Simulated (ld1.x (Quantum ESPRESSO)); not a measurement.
# A PAW potential for Ra, from input to tests

Do these settings give a usable potential? It is generated, then checked for transferability, scattering, ghosts and hardness.

Program: ld1.x (Quantum ESPRESSO) 7.5. Reference atom: PBE, scalar-relativistic, spherical and spin-unpolarised. All values are calculated.

### Step 1. Settings

The settings as typed:

- element: radium (Ra, Z = 88)
- type: PAW
- frozen core: [Xe] 4f14 5d10
- valence charge: 10
- reference configuration: 6s2 6p6 6d0 7s2 7p0
- partial waves: 6s (bound): rcut 2.55, rcutus 3.40 bohr; 7s (bound): rcut 2.55, rcutus 3.40 bohr; 6p (bound): rcut 3.15, rcutus 3.65 bohr; 7p (bound, empty): rcut 3.15, rcutus 3.65 bohr; 6d (bound, empty): rcut 3.10, rcutus 4.30 bohr; 6d channel at 0.7 Ry: rcut 3.10, rcutus 4.30 bohr
- local potential: all-electron potential smoothed inside 2.70 bohr (lloc = -1)
- core correction: not asked for
- augmentation charge: PSQ, inside the norm-conserving radii

The outer shells as boxes (Hund's rule for the drawing; the calculation is spin-unpolarised):

```
[Xe] core
4f [↑↓][↑↓][↑↓][↑↓][↑↓][↑↓][↑↓]
5d [↑↓][↑↓][↑↓][↑↓][↑↓]
6s [↑↓]
6p [↑↓][↑↓][↑↓]
6d [  ][  ][  ][  ][  ]
7s [↑↓]
7p [  ][  ][  ]
```

An earlier all-electron run gives the scale for the radii.

All-electron outer shells of the reference configuration (PBE, scalar-relativistic, ld1.x):

```tsv
shell	level (eV)	outermost node (bohr)	outermost maximum (bohr)
5p	-159.62	0.43	0.77
5d	-69.20	0.46	0.88
6s	-34.97	0.86	1.53
6p	-16.58	0.98	1.84
7s	-3.28	2.00	4.10
6d	-1.31	1.22	3.03
7p	-1.01	2.56	5.74
```

### Step 2. The generation run

File Ra.in:

```
 &input
   title='Ra', zed=88., rel=1, dft='PBE', iswitch=3,
   config='[Rn] 6d0 7s2 7p0',
   nld=3, rlderiv=4.65, eminld=-5.0, emaxld=5.0, deld=0.02
 /
 &inputp
   pseudotype=3, lpaw=.true., tm=.true., lloc=-1, rcloc=2.70,
   nlcc=.false.,
   which_augfun='PSQ', rmatch_augfun_nc=.true.,
   file_pseudopw='Ra.UPF', file_wfcaegen='ae.wfc', file_wfcncgen='nc.wfc', file_beta='beta', file_chi='chi', file_wfcusgen='us.wfc'
 /
6
6S  1  0   2.00   0.00  2.55  3.40  0.0
7S  2  0   2.00   0.00  2.55  3.40  0.0
6P  2  1   6.00   0.00  3.15  3.65  0.0
7P  3  1   0.00   0.00  3.15  3.65  0.0
6D  3  2   0.00   0.00  3.10  4.30  0.0
6D  3  2   0.00   0.70  3.10  4.30  0.0
 &test
   configts(1)='6s2 6p6 6d0 7s2 7p0'
 /
```

Started as:

```console
ld1.x < Ra.in > Ra.out
```

Output in Ra.out (without the banner and most projector matrices):

```text
     Program LD1 v.7.5
     --------------------------- All-electron run ----------------------------

     Ra
     scalar relativistic calculation

     atomic number is 88.00
     dft =PBE   lsd =0 sic =0 latt =0  beta=0.20 tr2=1.0E-14
     Exchange-correlation= PBE
                           (   1   4   3   4   0   0   0)
     mesh =1287 r(mesh) =  99.25211 a.u. xmin = -7.00 dx = 0.01250
     1 Ry =  13.60569312 eV, c = 137.03599908

     n l     nl                  e(Ry)          e(Ha)          e(eV)
     1 0     1S 1( 2.00)     -7661.8001     -3830.9000   -104244.1007
     2 0     2S 1( 2.00)     -1408.0449      -704.0224    -19157.4268
     2 1     2P 1( 6.00)     -1185.7713      -592.8857    -16133.2409
     3 0     3S 1( 2.00)      -349.2708      -174.6354     -4752.0714
     3 1     3P 1( 6.00)      -286.8596      -143.4298     -3902.9231
     4 0     4S 1( 2.00)       -85.6922       -42.8461     -1165.9011
     4 1     4P 1( 6.00)       -65.2820       -32.6410      -888.2063
     3 2     3D 1(10.00)      -229.1484      -114.5742     -3117.7227
     5 0     5S 1( 2.00)       -17.8199        -8.9100      -242.4524
     5 1     5P 1( 6.00)       -11.7318        -5.8659      -159.6188
     4 2     4D 1(10.00)       -43.5338       -21.7669      -592.3069
     6 0     6S 1( 2.00)        -2.5699        -1.2850       -34.9655
     5 2     5D 1(10.00)        -5.0862        -2.5431       -69.2018
     4 3     4F 1(14.00)       -20.0286       -10.0143      -272.5029
     6 1     6P 1( 6.00)        -1.2185        -0.6093       -16.5790
     6 2     6D 1( 0.00)        -0.0964        -0.0482        -1.3116
     7 0     7S 1( 2.00)        -0.2412        -0.1206        -3.2814
     7 1     7P 1( 0.00)        -0.0741        -0.0371        -1.0087

     final scf error:  9.0E-16 reached in  35 iterations

     Etot =  -49948.629694 Ry,  -24974.314847 Ha, -679585.727526 eV

     Ekin =   57794.692121 Ry,   28897.346060 Ha,  786336.845134 eV
     Encl = -125675.026770 Ry,  -62837.513385 Ha,-1709895.847462 eV
     Eh   =   18804.243937 Ry,    9402.121968 Ha,  255844.772416 eV
     Exc  =    -872.538981 Ry,    -436.269491 Ha,  -11871.497613 eV

     normalization and overlap integrals

     s(1S/1S) =  1.000000  <r> =   0.0145  <r2> =    0.0003  r(max) =   0.0087
     s(2S/2S) =  1.000000  <r> =   0.0612  <r2> =    0.0044  r(max) =   0.0516
     s(2P/2P) =  1.000000  <r> =   0.0564  <r2> =    0.0039  r(max) =   0.0438
     s(3S/3S) =  1.000000  <r> =   0.1578  <r2> =    0.0285  r(max) =   0.1455
     s(3P/3P) =  1.000000  <r> =   0.1611  <r2> =    0.0301  r(max) =   0.1474
     s(4S/4S) =  1.000000  <r> =   0.3438  <r2> =    0.1333  r(max) =   0.3239
     s(4P/4P) =  1.000000  <r> =   0.3687  <r2> =    0.1543  r(max) =   0.3448
     s(3D/3D) =  1.000000  <r> =   0.1463  <r2> =    0.0250  r(max) =   0.1207
     s(5S/5S) =  1.000000  <r> =   0.7314  <r2> =    0.5980  r(max) =   0.6857
     s(5P/5P) =  1.000000  <r> =   0.8256  <r2> =    0.7653  r(max) =   0.7673
     s(4D/4D) =  1.000000  <r> =   0.3842  <r2> =    0.1700  r(max) =   0.3491
     s(6S/6S) =  1.000000  <r> =   1.6739  <r2> =    3.1346  r(max) =   1.5260
     s(5D/5D) =  1.000000  <r> =   0.9957  <r2> =    1.1296  r(max) =   0.8804
     s(4F/4F) =  1.000000  <r> =   0.3877  <r2> =    0.1772  r(max) =   0.3081
     s(6P/6P) =  1.000000  <r> =   2.0958  <r2> =    4.9617  r(max) =   1.8407
     s(6D/6D) =  1.000000  <r> =   4.3018  <r2> =   22.5470  r(max) =   3.0349
     s(7S/7S) =  1.000000  <r> =   4.7377  <r2> =   25.3693  r(max) =   4.0966
     s(7P/7P) =  1.000000  <r> =   6.9204  <r2> =   54.6808  r(max) =   5.7412

     ------------------------ End of All-electron run ------------------------

     --------------------- Generating PAW atomic setup --------------------

      Generating local potential from pseudized AE potential:
      Matching radius rcloc =   2.7000

      Local pseudo, rcloc= 2.712 Estimated cut-off energy=     3.42 Ry

      Computing core charge for PAW:

       r > 1.35 : true rho core
       r < 1.35 : rho core = a sin(br)/r    a=  11.97  b=   2.00

      Integrated core pseudo-charge :  10.33
      Wfc-us  6S rcutus= 3.396  Estimated cut-off energy=     5.11 Ry
      Wfc-us  7S rcutus= 3.396  Estimated cut-off energy=    10.37 Ry
      Wfc-us  6P rcutus= 3.661  Estimated cut-off energy=     6.51 Ry
      Wfc-us  7P rcutus= 3.661  Estimated cut-off energy=    12.17 Ry
      Wfc-us  6D rcutus= 4.253  Estimated cut-off energy=     6.28 Ry
      Wfc-us  6D rcutus= 4.253  Estimated cut-off energy=    11.53 Ry

     Required augmentation: PSQ   radius:    4.300000
      Problem with multipole  6  2:  6  2 l3=  4     -0.0000179

     Q pseudized with Bessel functions
     Expected ecutrho=      55.3145 due to l1=  0   l2=  2

     Estimated PAW energy = -910.797069 Ryd

     The PAW screened D coefficients
     0.56561     2.47456     0.00000     0.00000     0.00000     0.00000
     2.47456     2.48999     0.00000     0.00000     0.00000     0.00000
     0.00000     0.00000    -0.11823     0.64478     0.00000     0.00000
     0.00000     0.00000     0.64478     0.47372     0.00000     0.00000
     0.00000     0.00000     0.00000     0.00000     0.03754     0.18116
     0.00000     0.00000     0.00000     0.00000     0.18116     0.12690

     The PAW descreened D coefficients (US)
     1.68643     0.20035     0.00000     0.00000     0.00000     0.00000
     0.20035    -1.11362     0.00000     0.00000     0.00000     0.00000
     0.00000     0.00000     1.55070    -0.07946     0.00000     0.00000
     0.00000     0.00000    -0.07946    -1.06776     0.00000     0.00000
     0.00000     0.00000     0.00000     0.00000     0.16911     0.24673
     0.00000     0.00000     0.00000     0.00000     0.24673    -0.15007

     ------------------- End of pseudopotential generation -------------------

     [... the all-electron block is printed once more ...]


     Computing logarithmic derivative in   4.67128
     Computing logarithmic derivative in   4.67128
     Computing the partial wave expansion
     R is outside the sphere for l=    0 j= 0.00
     R is outside the sphere for l=    0 j= 0.00
     R is outside the sphere for l=    1 j= 0.00
     R is outside the sphere for l=    1 j= 0.00
     R is outside the sphere for l=    2 j= 0.00
     R is outside the sphere for l=    2 j= 0.00

     ---------------------- Testing the pseudopotential ----------------------

     Ra
     scalar relativistic calculation

     atomic number is 88.00   valence charge is 10.00
     dft = SLA  PW   PBX  PBC   lsd =0 sic =0 latt =0  beta=0.20 tr2=1.0E-14
     mesh =1287 r(mesh) =  99.25211 xmin = -7.00 dx = 0.01250

     n l     nl             e AE (Ry)        e PS (Ry)    De AE-PS (Ry)
     1 0     6S   1( 2.00)       -2.56992       -2.56990       -0.00002
     2 1     6P   1( 6.00)       -1.21853       -1.21852       -0.00001
     3 2     6D   1( 0.00)       -0.09640       -0.09640       -0.00001
     2 0     7S   1( 2.00)       -0.24118       -0.24117       -0.00000
     3 1     7P   1( 0.00)       -0.07414       -0.07414       -0.00000

     eps = 2.1E-17  iter =  6

     Etot =  -49948.629694 Ry,  -24974.314847 Ha, -679585.727526 eV
     Etotps =  -910.797068 Ry,    -455.398534 Ha,  -12392.025411 eV

     Ekin =     103.168798 Ry,      51.584399 Ha,    1403.683004 eV
     Encl =    -178.742097 Ry,     -89.371049 Ha,   -2431.910121 eV
     Ehrt =      37.315259 Ry,      18.657629 Ha,     507.699957 eV
     Ecxc =    -872.539028 Ry,    -436.269514 Ha,  -11871.498251 eV

     ---------------------- End of pseudopotential test ----------------------
```

Wall time 1.1 s (1 thread of Neoverse-V2, shared host). This counts the later configuration tests of the new file too.

Partial waves on a coarse radial grid (AE all-electron, PS pseudo):

```tsv
r (bohr)	6s AE	6s PS	7s AE	7s PS
0.215	0.2251	0.1795	0.0714	0.2743
0.430	-0.1812	0.3474	-0.0600	0.5136
0.645	-0.4779	0.4929	-0.1438	0.6884
0.860	0.0079	0.6076	0.0224	0.7802
1.075	0.5400	0.6859	0.1849	0.7834
1.290	0.8423	0.7254	0.2492	0.7055
1.505	0.9305	0.7272	0.2237	0.5651
1.720	0.8843	0.6954	0.1418	0.3866
1.935	0.7728	0.6367	0.0336	0.1961
2.150	0.6405	0.5593	-0.0798	0.0160
2.365	0.5121	0.4723	-0.1858	-0.1386
2.580	0.3994	0.3841	-0.2779	-0.2604
2.795	0.3059	0.3019	-0.3539	-0.3502
3.010	0.2311	0.2307	-0.4138	-0.4139
3.225	0.1729	0.1729	-0.4590	-0.4591
3.440	0.1283	0.1283	-0.4910	-0.4910
3.655	0.0947	0.0947	-0.5119	-0.5119
3.870	0.0697	0.0697	-0.5233	-0.5233
4.085	0.0510	0.0510	-0.5268	-0.5268
4.300	0.0372	0.0372	-0.5237	-0.5237
4.515	0.0271	0.0271	-0.5150	-0.5150
4.730	0.0197	0.0197	-0.5019	-0.5019
4.945	0.0143	0.0143	-0.4853	-0.4853
5.160	0.0103	0.0103	-0.4659	-0.4659
5.375	0.0075	0.0075	-0.4446	-0.4446
5.590	0.0054	0.0054	-0.4219	-0.4219
```

### Step 3. Transferability test

File Ra.test.in:

```
 &input
   title='Ra', zed=88., rel=1, dft='PBE', iswitch=2,
   config='[Rn] 6d0 7s2 7p0'
 /
 &test
   file_pseudo='Ra.UPF', nconf=8,
   configts(1)='6s2 6p6 6d0 7s2 7p0',
   configts(2)='6s2 6p6 6d0 7s1 7p0',
   configts(3)='6s2 6p6 6d0 7s0 7p0',
   configts(4)='6s2 6p6 6d0 7s1.5 7p0',
   configts(5)='6s2 6p6 6d0 7s0 7p2',
   configts(6)='6s2 6p6 6d1 7s0 7p0',
   configts(7)='6s1 6p6 6d0 7s2 7p0',
   configts(8)='6s2 6p6 6d1 7s1 7p0'
 /
```

Started as:

```console
ld1.x < Ra.test.in > Ra.test.out
```

Ra.test.out, the pseudopotential blocks:

```text
     ---------------------- Testing the pseudopotential ----------------------

     Ra
     scalar relativistic calculation

     atomic number is 88.00   valence charge is 10.00
     dft =SLA  PW   PBX  PBC   lsd =0 sic =0 latt =0  beta=0.20 tr2=1.0E-14
     mesh =1287 r(mesh) =  99.25211 xmin = -7.00 dx = 0.01250

     n l     nl             e AE (Ry)        e PS (Ry)    De AE-PS (Ry)
     1 0     6S   1( 2.00)       -2.56992       -2.56990       -0.00002
     2 1     6P   1( 6.00)       -1.21853       -1.21852       -0.00001
     3 2     6D   1( 0.00)       -0.09640       -0.09640       -0.00001
     2 0     7S   1( 2.00)       -0.24118       -0.24117       -0.00000
     3 1     7P   1( 0.00)       -0.07414       -0.07414       -0.00000

     eps = 2.1E-17  iter =  6

     Etot =  -49948.629694 Ry,  -24974.314847 Ha, -679585.727526 eV
     Etotps =  -910.797068 Ry,    -455.398534 Ha,  -12392.025411 eV

     Ekin =     103.168798 Ry,      51.584399 Ha,    1403.683004 eV
     Encl =    -178.742097 Ry,     -89.371049 Ha,   -2431.910121 eV
     Ehrt =      37.315259 Ry,      18.657629 Ha,     507.699957 eV
     Ecxc =    -872.539028 Ry,    -436.269514 Ha,  -11871.498251 eV

     ---------------------- End of pseudopotential test ----------------------
```

7 tests gave no usable energy difference (6s2 6p6 6d0 7s1 7p0; 6s2 6p6 6d0 7s0 7p0; 6s2 6p6 6d0 7s1.5 7p0; 6s2 6p6 6d0 7s0 7p2; others); the test run stopped with "negative rho".

### Step 4. Scattering by logarithmic derivatives

Taken from the files of the generation run. The phase is arctan(r·u′/u) with u = r·R, unwrapped, with energies in Ry. A pole is an energy at which the radial function vanishes at the test radius. The pseudo phase is shifted by a multiple of π to meet the all-electron one at the reference energy. Levels narrower than the energy grid can be missing from the poles. Left out: p, d, where the overlap operator is not positive , so their phases aren't trusted. The last column is the largest difference on the grid between −1 and +1 Ry.

| channel | radius (bohr) | reference (Ry) | poles AE | poles PS | window around the reference with phases within 0.05 rad (Ry) | largest difference near zero (rad) |
| --- | --- | --- | --- | --- | --- | --- |
| s | 4.67 | -0.24 | -2.57, 0.37, 3.27 | -2.57, 0.37, 3.44 | below 1.4 | 0.006 |

Phases (rad) along the scan:

```tsv
E (Ry)	s AE	s PS
-5.00	1.471	1.471
-4.48	1.464	1.464
-3.96	1.457	1.457
-3.44	1.447	1.447
-2.92	1.434	1.434
-2.40	-1.721	-1.721
-1.88	-1.748	-1.748
-1.36	-1.794	-1.794
-0.84	-1.911	-1.911
-0.32	-3.037	-3.037
0.20	-4.638	-4.638
0.72	-4.819	-4.816
1.24	-5.044	-5.027
1.76	-6.993	-6.782
2.28	-7.686	-7.659
2.80	-7.801	-7.785
3.32	-7.859	-7.844
3.84	-7.908	-7.888
4.36	-7.977	-7.936
4.88	-8.181	-8.023
```

### Step 5. Plane-wave convergence, by spherical Bessel functions

This step uses the generator's waves and projectors in a separate script. Basis: spherical Bessel functions vanishing at 20 bohr, q² up to the cutoff; potential fixed at the reference.

No cutoffs are read. The overlap operator is not positive in p, d (lowest eigenvalue -0.274), so the test is not defined there. The ghost test is not conclusive.

### Step 6. What came out

| quantity | value |
| --- | --- |
| cutoffs | not determined |
| bound ghosts | not determined |
| configuration tests | no usable energy difference |
| largest phase difference near zero energy, channels read | 0.006 rad |
| lowest eigenvalue of the overlap (Bessel basis) | -0.274 (d) |
| density cutoff estimated by the generator | 55 Ry |

**Reading.** The overlap operator is not positive definite in p, d, so a plane-wave run would break down once the basis is large enough. The test run broke off, so later configurations gave nothing; no test gave an energy difference. No cutoffs are read. Ghosts could not be judged. Near zero energy the phases of the channels with partial waves that could be evaluated agree within 0.006 rad.
